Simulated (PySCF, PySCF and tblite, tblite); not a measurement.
# C₇H₉NO: conformers and averaged spectra, part 3 of 4

PySCF and tblite. Atoms count from 0.

## (10) The ensemble: properties at PBE0/pcSseg-1

What the job is given:

```
{"job": {"study": "conf", "smiles": "C=NC[C@H]1C=CC(=O)C1", "search": {"seed": 8941, "n_embed": 90, "ff_keep": 18, "window": 3.0, "nmax": 4, "temps": [250, 273.15, 298.15, 323.15, 373.15], "t_ref": 298.15, "order": 0.0005}, "level": {"nmr": {"xc": "PBE0", "basis": "pcSseg-1"}, "j": {"xc": "B3LYP", "basis": {"default": "6-31G*", "H": "pcJ-1"}, "nuclei": ["H", "F", "P", "Si", "B"]}}, "kind": "conf"}, "charge": 0, "multiplicity": 1}
C      2.530408     0.549574    -0.519018
N      1.513087    -0.138271    -0.747366
C      1.040727    -1.086905     0.214342
C     -0.413400    -0.758967     0.597749
C     -0.522402     0.558528     1.303876
C     -1.406840     1.377495     0.741623
C     -2.029886     0.740573    -0.429796
O     -2.919453     1.182422    -1.113724
C     -1.336531    -0.597976    -0.614356
H      3.133451     0.480861     0.394764
H      2.852430     1.257258    -1.268058
H      1.667324    -1.123199     1.121701
H      1.060010    -2.069087    -0.268145
H     -0.764456    -1.555612     1.263402
H      0.076037     0.770238     2.175133
H     -1.673368     2.367176     1.066909
H     -0.749731    -0.548469    -1.532547
H     -2.066165    -1.399320    -0.718846
```

What it wrote:

```text
conformer  sym    E(xTB)   E(DFT)   G(298.15 K)  weight  dipole/D
    1     C1      0.000    0.162    0.043   0.3192    3.351
    2     C1      0.035    0.144    0.010   0.3374    3.554
    3     C1      0.011    0.000    0.000   0.3433    5.049

mean shielding (ppm) by class
class atoms           250 K   273.15 K   298.15 K   323.15 K   373.15 K
  0 C  0             29.903     29.903     29.903     29.903     29.903
  1 N  1           -142.014   -142.049    -142.08   -142.106   -142.147
  2 C  2            115.616     115.59    115.567    115.547    115.516
  3 C  3            140.651    140.653    140.655    140.657     140.66
  4 C  4             12.389     12.383     12.377     12.372     12.364
  5 C  5              43.73     43.739     43.747     43.754     43.765
  6 C  6            -23.753    -23.749    -23.745    -23.742    -23.737
  7 O  7           -296.998   -297.006   -297.013   -297.018   -297.027
  8 C  8            146.207      146.2    146.194    146.188    146.181
  9 H  9             23.971     23.971     23.971     23.971     23.971
 10 H  10            24.401     24.401       24.4       24.4     24.399
 11 H  11            28.296     28.295     28.293     28.292     28.289
 12 H  12            27.854     27.859     27.863     27.866     27.872
 13 H  13             28.27     28.268     28.267     28.265     28.263
 14 H  14            24.043     24.041     24.039     24.038     24.036
 15 H  15            25.448     25.448     25.448     25.448     25.448
 16 H  16            29.463     29.472     29.479     29.486     29.495
 17 H  17            29.319     29.319     29.318     29.318     29.318
```

Wall time 2.9 min (1 thread of AMD EPYC 7B13, shared host). This counts the runs that the step sums up.

The search (ETKDG and KDG, MMFF94s, GFN2-xTB) embedded 90 structures, kept 3 distinct ones after the force field and 3 after xTB; 3 were carried on (window 3.0 kcal/mol at the search's own energies). Energies: PBE0/pcSseg-1 with D3(BJ).

Conformer by conformer (298 K):

```
no.  group  mirror pair  ΔE xTB  ΔE DFT    ΔG  weight (%)  μ (D)  C0–N1–C2–C3 (°)  N1–C2–C3–C8 (°)     A, B, C (GHz)
  1     C1           no    0.00    0.16  0.04        31.9   3.35              122              -71  3.55, 1.00, 0.83
  2     C1           no    0.04    0.14  0.01        33.7   3.55             -125             -174  4.74, 0.89, 0.81
  3     C1           no    0.01    0.00  0.00        34.3   5.05              122               52  3.16, 1.08, 1.07
```

Energies in kcal/mol. ΔG holds xTB vibrations and rotation, symmetry numbers and mirror pairs.

Weights (%) by temperature:

```
no.  250 K  273 K  298 K  323 K  373 K
  3   35.3   34.8   34.3   34.0   33.4
  2   33.2   33.5   33.7   34.0   34.3
  1   31.5   31.7   31.9   32.1   32.3
```

Other ways of weighting, at the same temperature:

```
                                  scheme    3    2   1  mean μ (D)
                         DFT free energy   34   34  32        4.00
            DFT energy, symmetry counted   39   31  30        4.08
                        DFT energy alone   39   31  30        4.08
            xTB energy, symmetry counted   34   32  34        3.99
                         xTB free energy   29   35  36        3.92
                   lowest conformer only  100    0   0        5.05
                           equal weights   33   33  33        3.98
conformers found from three starts alone    0  100   0        3.55
```

Shifts against references run at the same level (15N NH3 267.7, 17O H2O 336.1, 13C TMS 186.9, 1H TMS 31.72 ppm of shielding), by class of atoms, at 298 K:

```
atoms                                environment  no. 3  no. 2  no. 1  average
   C6                     ketone carbonyl carbon  211.2  210.3  210.4    210.7
   C4                 β carbon of a C=C–C=O unit  173.7  175.7  174.2    174.5
   C0                                 C=N carbon  157.0  157.4  156.6    157.0
   C5                 α carbon of a C=C–C=O unit  144.3  141.9  143.3    143.2
   C2                        sp3 CH2 bonded to N   67.9   73.1   73.2     71.4
   C3                             allylic sp3 CH   46.5   45.4   46.9     46.3
   C8                    sp3 CH2 α to a carbonyl   39.8   40.8   41.6     40.7
   H9                   hydrogen on a C=N carbon   7.73   7.76   7.75     7.75
  H14   hydrogen on a β carbon of a C=C–C=O unit   7.43   7.73   7.90     7.68
  H10                   hydrogen on a C=N carbon   7.25   7.40   7.29     7.32
  H15  hydrogen on an α carbon of a C=C–C=O unit   6.24   6.27   6.31     6.27
  H12         hydrogen on an sp3 CH2 bonded to N   4.39   2.70   4.50     3.85
  H13              hydrogen on an allylic sp3 CH   3.20   3.59   3.58     3.45
  H11         hydrogen on an sp3 CH2 bonded to N   3.24   4.46   2.52     3.42
  H17     hydrogen on an sp3 CH2 α to a carbonyl   2.36   2.58   2.24     2.40
  H16     hydrogen on an sp3 CH2 α to a carbonyl   3.35   1.80   1.50     2.24
   N1                             imine nitrogen  405.3  412.3  412.1    409.8
   O7                              ketone oxygen  632.1  633.0  634.3    633.1
```

Couplings (Hz, B3LYP/6-31G*+pcJ-1; one pair named for each class), from conformers that hold 100 % of the weight:

```
   pair  bonds  no. 3  no. 2  no. 1  average
H16–H17      2  -20.4  -20.6  -21.1    -20.7
 H9–H10      2   17.0   17.2   16.9     17.1
H11–H12      2  -11.1  -10.8  -10.6    -10.8
H13–H17      3    7.3    7.8    7.1      7.4
H12–H13      3    5.6   10.9    3.1      6.6
H14–H15      3    6.3    6.4    6.3      6.4
H11–H13      3    2.1    4.3   10.6      5.6
H13–H14      3    3.1    3.4    3.4      3.3
H13–H16      3    1.9    1.3    1.0      1.4
H13–H15      4   -3.4   -3.0   -3.3     -3.2
H10–H12      4   -3.9   -1.8   -3.9     -3.2
H10–H11      4   -1.8   -4.1   -1.8     -2.6
 H9–H12      4   -3.6    0.5   -3.6     -2.2
 H9–H11      4    0.4   -3.8    0.5     -1.0
H15–H17      4   -0.6   -0.6   -0.6     -0.6
H15–H16      4   -0.6   -0.6   -0.6     -0.6
```

Effective distances for nuclear Overhauser effects, ⟨r⁻⁶⟩^(−1/6) over all pairs of two classes (Å): H16···H17 1.76; H11···H12 1.79; H9···H10 1.86; H13···H17 2.36; H9···H11 2.43; H12···H13 2.57; H11···H13 2.58; H13···H14 2.62.

## (11) Shieldings, conformer 1: HF/pcSseg-1 in chloroform

What the job is given:

```
{"job": {"xc": "HF", "basis": "pcSseg-1", "solvent": "chloroform", "scf": {"conv": 1e-06}, "kind": "nmr", "pop": false}, "charge": 0, "multiplicity": 1}
C      2.861571    -0.800105    -0.382953
N      2.177497    -0.015426     0.308794
C      1.123562     0.747642    -0.285808
C     -0.197036     0.437064     0.440019
C     -1.299136     1.337085    -0.023862
C     -2.345696     0.673101    -0.509132
C     -2.114882    -0.777842    -0.443989
O     -2.866183    -1.654988    -0.791195
C     -0.729058    -0.971239     0.152773
H      2.728560    -0.953796    -1.461099
H      3.645484    -1.363588     0.100565
H      1.012384     0.561785    -1.367540
H      1.367083     1.803704    -0.131568
H     -0.013924     0.581686     1.509342
H     -1.202834     2.408202     0.042936
H     -3.255209     1.091168    -0.901850
H     -0.103029    -1.511412    -0.558380
H     -0.797913    -1.586723     1.049188
```

What it wrote:

```text
final grid: 149008 points
cycle   1  E = -399.3417318869  dE =  2.472e+00  |g| = 8.337e-01  |ddm| = 3.812e+00
cycle   2  E = -399.4701627573  dE = -1.284e-01  |g| = 5.791e-01  |ddm| = 1.174e+00
cycle   3  E = -399.5305858149  dE = -6.042e-02  |g| = 9.982e-02  |ddm| = 5.531e-01
cycle   4  E = -399.5344020018  dE = -3.816e-03  |g| = 2.568e-02  |ddm| = 1.515e-01
cycle   5  E = -399.5347142877  dE = -3.123e-04  |g| = 9.782e-03  |ddm| = 4.948e-02
cycle   6  E = -399.5347794128  dE = -6.513e-05  |g| = 4.529e-03  |ddm| = 2.538e-02
cycle   7  E = -399.5347952991  dE = -1.589e-05  |g| = 2.047e-03  |ddm| = 1.348e-02
cycle   8  E = -399.5347979672  dE = -2.668e-06  |g| = 6.006e-04  |ddm| = 5.446e-03
cycle   9  E = -399.5347982917  dE = -3.245e-07  |g| = 2.086e-04  |ddm| = 1.817e-03
converged SCF energy = -399.5347982917

GIAO shielding tensors (ppm)
atom      isotropic    diamagn.    paramagn.     s11        s22        s33       span
  0 C       33.351     252.559    -219.208    -85.909     55.331    130.632    216.541
  1 N     -126.469     329.476    -455.945   -495.796   -159.383    275.773    771.570
  2 C      128.793     244.866    -116.073    110.551    122.753    153.076     42.524
  3 C      153.681     245.111     -91.429    140.841    151.581    168.621     27.780
  4 C       13.968     256.704    -242.737   -131.855     15.694    158.064    289.918
  5 C       55.938     258.007    -202.069    -52.010     71.675    148.149    200.159
  6 C      -24.394     250.793    -275.187   -108.317    -49.654     84.788    193.105
  7 O     -207.072     399.059    -606.131   -675.368   -332.118    386.269   1061.637
  8 C      156.214     247.659     -91.445    145.034    149.624    173.983     28.949
  9 H       24.500      30.404      -5.904     20.556     24.414     28.532      7.976
 10 H       24.800      28.380      -3.580     22.923     23.736     27.741      4.818
 11 H       29.555      32.666      -3.111     26.671     29.020     32.976      6.306
 12 H       27.903      31.188      -3.284     24.275     26.995     32.440      8.164
 13 H       28.864      31.850      -2.986     25.221     26.624     34.746      9.525
 14 H       23.875      30.886      -7.010     20.775     23.919     26.932      6.156
 15 H       25.793      30.354      -4.562     24.141     24.700     28.537      4.396
 16 H       30.490      32.199      -1.709     25.024     31.525     34.921      9.897
 17 H       29.844      30.759      -0.914     25.110     28.483     35.940     10.830
```

It took 13 s on 1 thread of AMD EPYC 7B13, shared host; peak memory 0.92 GiB.

In short: HOMO -10.32 eV, LUMO 2.64 eV; dipole 4.73 D.

## (12) Single-point energy, conformer 1: PBE/pcseg-1 in chloroform

Changed since step 11:

```diff
@@ -1,2 +1,2 @@
-{"job": {"xc": "HF", "basis": "pcSseg-1", "solvent": "chloroform", "scf": {"conv": 1e-06}, "kind": "nmr", "pop": false}, "charge": 0, "multiplicity": 1}
+{"job": {"xc": "PBE", "basis": "pcseg-1", "solvent": "chloroform", "kind": "sp"}, "charge": 0, "multiplicity": 1}
 C      2.861571    -0.800105    -0.382953
```

What it wrote:

```text
coarse grid: 15336 points
cycle   1  E = -401.2957423619  dE =  1.191e+00  |g| = 8.120e-01  |ddm| = 4.506e+00
cycle   2  E = -400.6943840148  dE =  6.014e-01  |g| = 1.851e+00  |ddm| = 3.812e+00
cycle   3  E = -401.4068891522  dE = -7.125e-01  |g| = 3.622e-01  |ddm| = 3.115e+00
cycle   4  E = -401.4384121130  dE = -3.152e-02  |g| = 7.793e-02  |ddm| = 4.473e-01
cycle   5  E = -401.4389964645  dE = -5.844e-04  |g| = 6.074e-02  |ddm| = 1.242e-01
cycle   6  E = -401.4398839840  dE = -8.875e-04  |g| = 1.718e-02  |ddm| = 7.121e-02
cycle   7  E = -401.4399517023  dE = -6.772e-05  |g| = 5.059e-03  |ddm| = 1.855e-02
cycle   8  E = -401.4399573110  dE = -5.609e-06  |g| = 1.722e-03  |ddm| = 5.901e-03
final grid: 149008 points
cycle   9  E = -401.5281063044  dE = -2.897e-06  |g| = 2.124e-02  |ddm| = 5.075e-02
cycle  10  E = -401.5275670142  dE =  5.393e-04  |g| = 5.500e-02  |ddm| = 7.358e-02
cycle  11  E = -401.5281974407  dE = -6.304e-04  |g| = 6.831e-03  |ddm| = 5.934e-02
cycle  12  E = -401.5282082222  dE = -1.078e-05  |g| = 1.005e-03  |ddm| = 7.850e-03
cycle  13  E = -401.5282084221  dE = -1.999e-07  |g| = 4.660e-04  |ddm| = 1.258e-03
cycle  14  E = -401.5282084808  dE = -5.870e-08  |g| = 8.686e-05  |ddm| = 5.861e-04
cycle  15  E = -401.5282084825  dE = -1.646e-09  |g| = 2.603e-05  |ddm| = 1.018e-04
cycle  16  E = -401.5282084826  dE = -1.036e-10  |g| = 1.517e-05  |ddm| = 3.297e-05
converged SCF energy = -401.5282084826
```

Wall time 9.7 s (1 thread of AMD EPYC 7B13, shared host); peak memory 0.73 GiB.

This run: HOMO -5.66 eV, LUMO -2.36 eV; dipole 3.93 D.

## (13) Shieldings, conformer 2: HF/pcSseg-1 in chloroform

What the job is given:

```
{"job": {"xc": "HF", "basis": "pcSseg-1", "solvent": "chloroform", "scf": {"conv": 1e-06}, "kind": "nmr", "pop": false}, "charge": 0, "multiplicity": 1}
C      2.886937    -0.867404    -0.408249
N      2.123151     0.057472    -0.759844
C      1.160496     0.593609     0.152777
C     -0.242770     0.526594    -0.477182
C     -0.719741    -0.888085    -0.595213
C     -1.859646    -1.110202     0.055372
C     -2.335691     0.119969     0.702880
O     -3.334229     0.262525     1.363943
C     -1.316056     1.204433     0.381277
H      2.888398    -1.325408     0.588293
H      3.602123    -1.244864    -1.123927
H      1.419251     1.646453     0.303910
H      1.160211     0.079927     1.129051
H     -0.168476     0.974335    -1.472852
H     -0.150095    -1.612241    -1.153396
H     -2.397359    -2.038746     0.125210
H     -0.913114     1.602948     1.312732
H     -1.812150     2.025003    -0.136441
```

What it wrote:

```text
final grid: 149008 points
cycle   1  E = -399.3422107750  dE =  2.467e+00  |g| = 8.335e-01  |ddm| = 3.809e+00
cycle   2  E = -399.4702268947  dE = -1.280e-01  |g| = 5.790e-01  |ddm| = 1.179e+00
cycle   3  E = -399.5306136942  dE = -6.039e-02  |g| = 9.968e-02  |ddm| = 5.521e-01
cycle   4  E = -399.5344016391  dE = -3.788e-03  |g| = 2.578e-02  |ddm| = 1.510e-01
cycle   5  E = -399.5347121585  dE = -3.105e-04  |g| = 9.713e-03  |ddm| = 4.950e-02
cycle   6  E = -399.5347766947  dE = -6.454e-05  |g| = 4.431e-03  |ddm| = 2.549e-02
cycle   7  E = -399.5347920119  dE = -1.532e-05  |g| = 1.949e-03  |ddm| = 1.338e-02
cycle   8  E = -399.5347944216  dE = -2.410e-06  |g| = 5.669e-04  |ddm| = 5.239e-03
cycle   9  E = -399.5347947080  dE = -2.864e-07  |g| = 1.949e-04  |ddm| = 1.707e-03
converged SCF energy = -399.5347947080

GIAO shielding tensors (ppm)
atom      isotropic    diamagn.    paramagn.     s11        s22        s33       span
  0 C       32.770     252.651    -219.882    -87.599     54.965    130.943    218.542
  1 N     -127.328     329.479    -456.808   -499.111   -156.618    273.744    772.855
  2 C      128.855     244.976    -116.121    102.922    122.080    161.564     58.642
  3 C      154.554     245.765     -91.212    148.202    157.374    158.084      9.882
  4 C       12.924     256.241    -243.317   -137.403     10.406    165.769    303.172
  5 C       57.633     256.701    -199.067    -48.601     72.248    149.253    197.854
  6 C      -24.524     251.844    -276.368   -107.913    -49.516     83.857    191.770
  7 O     -206.048     398.086    -604.134   -672.896   -330.036    384.787   1057.682
  8 C      156.698     248.161     -91.464    143.269    150.248    176.575     33.306
  9 H       24.488      30.518      -6.030     20.704     24.291     28.469      7.766
 10 H       24.698      28.195      -3.497     22.919     23.520     27.655      4.736
 11 H       27.987      31.221      -3.234     23.924     27.788     32.250      8.326
 12 H       29.434      32.728      -3.294     26.175     29.384     32.744      6.569
 13 H       28.864      31.821      -2.956     24.838     26.999     34.756      9.919
 14 H       24.081      32.339      -8.259     20.331     23.506     28.404      8.073
 15 H       25.845      31.095      -5.250     24.106     24.800     28.630      4.524
 16 H       30.254      30.656      -0.402     25.299     30.323     35.139      9.840
 17 H       29.495      29.636      -0.141     24.543     28.400     35.542     10.999
```

Wall time 13 s (1 thread of AMD EPYC 7B13, shared host); peak memory 0.87 GiB.

Key values: HOMO -10.31 eV, LUMO 2.62 eV; dipole 5.13 D.

## (14) Single-point energy, conformer 2: PBE/pcseg-1 in chloroform

Changed since step 13:

```diff
@@ -1,2 +1,2 @@
-{"job": {"xc": "HF", "basis": "pcSseg-1", "solvent": "chloroform", "scf": {"conv": 1e-06}, "kind": "nmr", "pop": false}, "charge": 0, "multiplicity": 1}
+{"job": {"xc": "PBE", "basis": "pcseg-1", "solvent": "chloroform", "kind": "sp"}, "charge": 0, "multiplicity": 1}
 C      2.886937    -0.867404    -0.408249
```

What it wrote:

```text
coarse grid: 15336 points
cycle   1  E = -401.2962615533  dE =  1.188e+00  |g| = 8.113e-01  |ddm| = 4.502e+00
cycle   2  E = -400.7016529946  dE =  5.946e-01  |g| = 1.844e+00  |ddm| = 3.788e+00
cycle   3  E = -401.4070754310  dE = -7.054e-01  |g| = 3.624e-01  |ddm| = 3.098e+00
cycle   4  E = -401.4385709394  dE = -3.150e-02  |g| = 7.760e-02  |ddm| = 4.497e-01
cycle   5  E = -401.4390862073  dE = -5.153e-04  |g| = 6.260e-02  |ddm| = 1.254e-01
cycle   6  E = -401.4400312323  dE = -9.450e-04  |g| = 1.702e-02  |ddm| = 7.236e-02
cycle   7  E = -401.4400969604  dE = -6.573e-05  |g| = 5.072e-03  |ddm| = 1.831e-02
cycle   8  E = -401.4401026825  dE = -5.722e-06  |g| = 1.675e-03  |ddm| = 5.988e-03
final grid: 149008 points
cycle   9  E = -401.5278593849  dE = -1.241e-06  |g| = 2.146e-02  |ddm| = 5.093e-02
cycle  10  E = -401.5273108229  dE =  5.486e-04  |g| = 5.517e-02  |ddm| = 7.468e-02
cycle  11  E = -401.5279529866  dE = -6.422e-04  |g| = 7.291e-03  |ddm| = 6.036e-02
cycle  12  E = -401.5279653030  dE = -1.232e-05  |g| = 9.133e-04  |ddm| = 8.222e-03
cycle  13  E = -401.5279654540  dE = -1.509e-07  |g| = 4.735e-04  |ddm| = 1.147e-03
cycle  14  E = -401.5279655141  dE = -6.015e-08  |g| = 8.223e-05  |ddm| = 5.714e-04
cycle  15  E = -401.5279655155  dE = -1.406e-09  |g| = 2.789e-05  |ddm| = 9.685e-05
cycle  16  E = -401.5279655157  dE = -1.397e-10  |g| = 1.362e-05  |ddm| = 3.517e-05
converged SCF energy = -401.5279655157
```

Wall time 12 s (1 thread of AMD EPYC 7B13, shared host); peak memory 0.73 GiB.

Key values: HOMO -5.66 eV, LUMO -2.36 eV; dipole 4.05 D.

## (15) Shieldings, conformer 3: HF/pcSseg-1 in chloroform

What the job is given:

```
{"job": {"xc": "HF", "basis": "pcSseg-1", "solvent": "chloroform", "scf": {"conv": 1e-06}, "kind": "nmr", "pop": false}, "charge": 0, "multiplicity": 1}
C      2.530408     0.549574    -0.519018
N      1.513087    -0.138271    -0.747366
C      1.040727    -1.086905     0.214342
C     -0.413400    -0.758967     0.597749
C     -0.522402     0.558528     1.303876
C     -1.406840     1.377495     0.741623
C     -2.029886     0.740573    -0.429796
O     -2.919453     1.182422    -1.113724
C     -1.336531    -0.597976    -0.614356
H      3.133451     0.480861     0.394764
H      2.852430     1.257258    -1.268058
H      1.667324    -1.123199     1.121701
H      1.060010    -2.069087    -0.268145
H     -0.764456    -1.555612     1.263402
H      0.076037     0.770238     2.175133
H     -1.673368     2.367176     1.066909
H     -0.749731    -0.548469    -1.532547
H     -2.066165    -1.399320    -0.718846
```

What it wrote:

```text
final grid: 149008 points
cycle   1  E = -399.3422695395  dE =  2.478e+00  |g| = 8.303e-01  |ddm| = 3.801e+00
cycle   2  E = -399.4704932754  dE = -1.282e-01  |g| = 5.724e-01  |ddm| = 1.167e+00
cycle   3  E = -399.5294015675  dE = -5.891e-02  |g| = 9.996e-02  |ddm| = 5.469e-01
cycle   4  E = -399.5331756605  dE = -3.774e-03  |g| = 2.642e-02  |ddm| = 1.513e-01
cycle   5  E = -399.5334919251  dE = -3.163e-04  |g| = 1.030e-02  |ddm| = 4.896e-02
cycle   6  E = -399.5335575535  dE = -6.563e-05  |g| = 4.690e-03  |ddm| = 2.459e-02
cycle   7  E = -399.5335750854  dE = -1.753e-05  |g| = 2.122e-03  |ddm| = 1.426e-02
cycle   8  E = -399.5335778805  dE = -2.795e-06  |g| = 6.431e-04  |ddm| = 5.520e-03
cycle   9  E = -399.5335782234  dE = -3.429e-07  |g| = 2.079e-04  |ddm| = 1.901e-03
converged SCF energy = -399.5335782234

GIAO shielding tensors (ppm)
atom      isotropic    diamagn.    paramagn.     s11        s22        s33       span
  0 C       33.336     251.987    -218.651    -87.292     56.125    131.174    218.466
  1 N     -122.133     330.516    -452.648   -500.778   -155.133    289.512    790.290
  2 C      134.438     243.337    -108.899    116.038    129.061    158.216     42.178
  3 C      154.259     246.115     -91.855    147.728    152.892    162.158     14.430
  4 C       13.526     256.874    -243.348   -131.629     15.957    156.251    287.881
  5 C       55.234     256.738    -201.504    -54.376     71.660    148.419    202.795
  6 C      -25.218     250.035    -275.253   -109.986    -49.602     83.934    193.921
  7 O     -204.713     398.634    -603.346   -669.246   -329.493    384.601   1053.847
  8 C      157.696     247.838     -90.142    144.360    150.900    177.828     33.468
  9 H       24.566      29.911      -5.345     20.639     24.293     28.766      8.127
 10 H       24.864      29.619      -4.755     22.890     23.489     28.213      5.323
 11 H       28.802      31.915      -3.112     25.548     27.515     33.345      7.797
 12 H       28.081      30.230      -2.149     25.041     26.277     32.926      7.885
 13 H       29.128      31.454      -2.326     25.041     26.864     35.480     10.439
 14 H       24.300      32.034      -7.734     20.893     24.634     27.372      6.479
 15 H       25.877      31.004      -5.127     24.295     24.509     28.826      4.531
 16 H       29.045      30.001      -0.956     23.785     29.529     33.820     10.035
 17 H       29.676      29.852      -0.175     24.740     28.563     35.727     10.986
```

Run time: 16 s. Hardware: 1 thread of AMD EPYC 7B13, shared host; peak memory 0.99 GiB.

This run: HOMO -10.31 eV, LUMO 2.73 eV; dipole 7.22 D.

[end of part 3 of 4]
